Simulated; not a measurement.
# CsHf3Sn: one candidate structure

Where does CsHf3Sn go from the start given, cubic perovskite type (Pm-3m, No. 221)?

Method: DFT PBE, scalar-relativistic, plane waves, PAW.

## (1) Starting point

It takes space group Pm-3m (No. 221, cubic). The conventional cell has a = 4.975 Å, b = 4.975 Å, c = 4.975 Å, α = 90.00°, β = 90.00°, γ = 90.00°. Cs (site symmetry m-3m) has 12 Hf at 3.52 Å in its first shell of neighbours. Hf (site symmetry 4/mmm) has 2 Sn at 2.49 Å in its first shell of neighbours. Sn (site symmetry m-3m) has 6 Hf at 2.49 Å in its first shell of neighbours.

As a file:

```cif
data_structure
_symmetry_space_group_name_H-M 'Pm-3m'
_symmetry_Int_Tables_number 221
_cell_length_a 4.9746
_cell_length_b 4.9746
_cell_length_c 4.9746
_cell_angle_alpha 90.000
_cell_angle_beta 90.000
_cell_angle_gamma 90.000
_cell_volume 123.11
loop_
_atom_site_label
_atom_site_type_symbol
_atom_site_symmetry_multiplicity
_atom_site_Wyckoff_symbol
_atom_site_fract_x
_atom_site_fract_y
_atom_site_fract_z
_atom_site_occupancy
Cs1 Cs 1 a 0.00000 0.00000 0.00000 1
Hf1 Hf 3 c 0.00000 0.50000 0.50000 1
Sn1 Sn 1 b 0.50000 0.50000 0.50000 1
```

## (2) A first look at the start

input.yaml

```yaml
crystal:
  lattice:
    - [4.9746228329, 0.0, 0.0]
    - [0.0, 4.9746228329, 0.0]
    - [0.0, 0.0, 4.9746228329]
  atoms:
    - { symbol: Cs, position: [0.0, 0.0, 0.0] }
    - { symbol: Hf, position: [0.0, 0.5, 0.5] }
    - { symbol: Hf, position: [0.5, 0.0, 0.5] }
    - { symbol: Hf, position: [0.5, 0.5, 0.0] }
    - { symbol: Sn, position: [0.5, 0.5, 0.5] }
basis:
  ecutwfc: 420
kpoints:
  mp_grid: { grid: [4, 4, 4] }
hamiltonian:
  xc: pbe
scf:
  occupations: { method: gaussian, width: 0.1 }
  lower_state_search: "off"
output:
  forces: true
  stress: true
  eigenvalues: true
```

Launch:

```console
$ dft run input.yaml --threads 1 --pin off --max-ram 2560MiB --backend cpu --events-out ev --progress --plain --runs-dir out
```

The program printed, shortened:

```text
Warning: RAYON_NUM_THREADS=1 ignored (pool sized by the plan → 1); use --threads N
[...]
Pseudopotentials: kind: paw
Pseudopotential: Cs, paw, valence charge 9, recommended cutoff 420 eV (normal), Cs.paw
Pseudopotential: Hf, paw, valence charge 26, recommended cutoff 420 eV (normal), Hf.paw
Pseudopotential: Sn, paw, valence charge 14, recommended cutoff 420 eV (normal), Sn.paw
Functional definition: PBE
[...]
Crystal: 5 atoms, lattice volume = 123.106 Å³
Basis set: ecut = 420 eV, 2469 PW (Γ), exchange–correlation on 72×72×72 points (8 copies of the dense FFT grid, shifted against one another)
Bands: 61, of which v1, the nominal top of the filled ones, is band 51 counted from 1 (50 counted from 0)
[...]
SCF converged after 7 iterations
Free energy (F): -58849.374401 eV
[...]
E sigma→0 (E₀):  -58849.359733 eV
Entropy (-TS):   -0.029337 eV (-5.867 meV/atom)
Fermi energy:    16.071855 eV
[...]
--- Forces (eV/Å), atoms counted from 1 ---
  atom   1  Cs    -0.00000000     0.00000000    -0.00000000
  atom   2  Hf     0.00000000    -0.00000000     0.00000000
  atom   3  Hf     0.00000000    -0.00000000     0.00000000
  atom   4  Hf     0.00000000    -0.00000000     0.00000000
  atom   5  Sn     0.00000000    -0.00000000    -0.00000000
[...]
--- Stress (GPa, compression-positive) ---
       26.992298      -0.000000      -0.000000
        0.000000      26.992298       0.000000
        0.000000       0.000000      26.992298
  P = ⅓ Tr σ = 26.9923 GPa (269.923 kbar)
--- Band table (eV; the first three rows and the last of 10) ---
[...]
```

It took 7.4 s on 1 thread of Arm Neoverse V1, shared host; peak memory 0.39 GiB.

From the probe: pressure 27.0 GPa, largest force 0.00 eV/Å, gap on this mesh none (metal). With stress or forces this large, a rough relaxation on a coarse mesh goes ahead of the careful one.

[end of part 1 of 3]
